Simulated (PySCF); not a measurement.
# GeO (SMILES [O]=[Ge]): CCSD(T)/STO-3G

What is the vertical ionisation energy of GeO at CCSD(T)/STO-3G? Input form: a Python script.

Program for the calculation: PySCF 2.14.0.

13 further runs of the same task are left out: 6 that didn't finish, 7 set aside as unsound or not needed.

## 1. Starting point

GeO has 2 atoms, charge 0, and is taken as a singlet. As SMILES, `[O]=[Ge]`. The shape comes from GFN2-xTB, which is rough for such elements, and wasn't checked as a minimum.

Bond lengths: O1–Ge2 1.576 Å.

## 2. The energy at CCSD(T)/STO-3G

Contents of input.py:

```python
from pyscf import gto, scf, cc

system = gto.M(
    atom=[
    ('O', (0.000000, 0.000000, 0.000000)),
    ('Ge', (0.000000, 0.000000, 1.576490)),
],
    max_memory=1860,
    verbose=3,
    basis='sto-3g',
    spin=0,
)

calc0 = scf.RHF(system)
calc0.conv_tol = 1e-10
calc0.kernel()
if not calc0.converged:
    calc0 = calc0.newton().run(calc0.mo_coeff, calc0.mo_occ)

mycc = cc.CCSD(calc0, frozen=10)
mycc.kernel()
e_t = mycc.ccsd_t()
energy = mycc.e_tot + e_t
print('E(%s) = %.9f' % ('CCSD(T)', energy))
```

The run is started by

```bash
$ OMP_NUM_THREADS=1 python input.py
```

Standard output:

```text
converged SCF energy = -2125.55931224429
E(CCSD) = -2125.695225530389  E_corr = -0.1359132861031987
CCSD(T) correction = -0.0173361149677254
E(CCSD(T)) = -2125.712561645
```

Wall time 0.56 s (1 thread of Intel Xeon Platinum 8488C (Sapphire Rapids), shared host); peak memory 0.1 GiB.

## 3. The doublet cation, same level

Contents of job.py:

```python
from pyscf import gto, scf, cc

mol = gto.Mole()
mol.atom = [
    ('O', (0.000000, 0.000000, 0.000000)),
    ('Ge', (0.000000, 0.000000, 1.576490)),
]
mol.basis = 'sto-3g'
mol.max_memory = 1860
mol.charge = 1
mol.verbose = 4
mol.spin = 1
mol.build()

mf = scf.UHF(mol)
mf.conv_tol = 1e-10
mf.kernel()
if not mf.converged:
    mf = mf.newton().run(mf.mo_coeff, mf.mo_occ)

mycc = cc.CCSD(mf, frozen=10)
mycc.kernel()
e_t = mycc.ccsd_t()
etot = mycc.e_tot + e_t
print('Final energy', etot)
```

The run is started by

```bash
$ OMP_NUM_THREADS=1 python job.py
```

Standard output:

```text
PySCF version 2.14.0

[INPUT] num. atoms = 2
[INPUT] num. electrons = 39
[INPUT] charge = 1
[INPUT] spin (= nelec alpha-beta = 2S) = 1
[INPUT] symmetry False subgroup None
[INPUT] Mole.unit = angstrom
[INPUT] Symbol           X                Y                Z      unit          X                Y                Z       unit  Magmom
[INPUT]  1 O      0.000000000000   0.000000000000   0.000000000000 AA    0.000000000000   0.000000000000   0.000000000000 Bohr   0.0
[INPUT]  2 Ge     0.000000000000   0.000000000000   1.576490000000 AA    0.000000000000   0.000000000000   2.979134338116 Bohr   0.0

nuclear repulsion = 85.9310024139195
number of shells = 11
number of NR pGTOs = 69
number of NR cGTOs = 23
basis = sto-3g
ecp = {}

[... 81 lines left out ...]
converged SCF energy = -2125.32532568701  <S^2> = 0.80187131  2S+1 = 2.0512156
[... 12 lines left out ...]
Init t2, MP2 energy = -0.0830386432251439
[... 20 lines left out ...]
UCCSD converged
[... 2 lines left out ...]
Final energy -2125.4529396809407
```

It took 0.68 s on 1 thread of Intel Xeon Platinum 8488C (Sapphire Rapids), shared host; peak memory 0.1 GiB.

## 4. Results

At CCSD(T)/STO-3G, 10 core orbitals frozen:

| quantity | value |
| --- | --- |
| singlet GeO: total energy | -2125.71256 Eh |
| singlet GeO: dipole moment (Hartree–Fock density) | 1.43 D |
| singlet GeO: HOMO energy (Hartree–Fock orbitals) | -7.74 eV |
| singlet GeO: LUMO energy (Hartree–Fock orbitals) | 6.52 eV |
| singlet GeO: HOMO–LUMO gap (Hartree–Fock orbitals) | 14.26 eV |
| singlet GeO: correlation energy (10 core orbitals frozen) | -153.2 mEh |
| singlet GeO: (T) correction | -17.34 mEh |
| singlet GeO: T1 diagnostic | 0.028 |
| doublet cation: total energy | -2125.45294 Eh |
| doublet cation: HOMO energy (Hartree–Fock orbitals) (highest over α and β) | -18.29 eV |
| doublet cation: LUMO energy (Hartree–Fock orbitals) (lowest over α and β) | -4.53 eV |
| doublet cation: correlation energy (10 core orbitals frozen) | -127.6 mEh |
| doublet cation: (T) correction | -13.45 mEh |
| doublet cation: ⟨S²⟩ of the reference determinant | 0.802 |
| doublet cation: T1 diagnostic | 0.067 |
| vertical ionisation energy (to the doublet cation) | 7.065 eV |

What this shows: Removing an electron at fixed nuclei costs 7.06 eV (682 kJ/mol). In a minimal basis such a difference can be off by several eV, whatever the method. The T1 diagnostic (singlet GeO) of 0.028 is above the customary mark for such species, so a single reference may not serve. The triples (singlet GeO) make up 11.3 % of the correlation energy. The T1 diagnostic (doublet cation) of 0.067 is above the customary mark for such species, so a single reference may not serve. The triples (doublet cation) make up 10.5 % of the correlation energy.
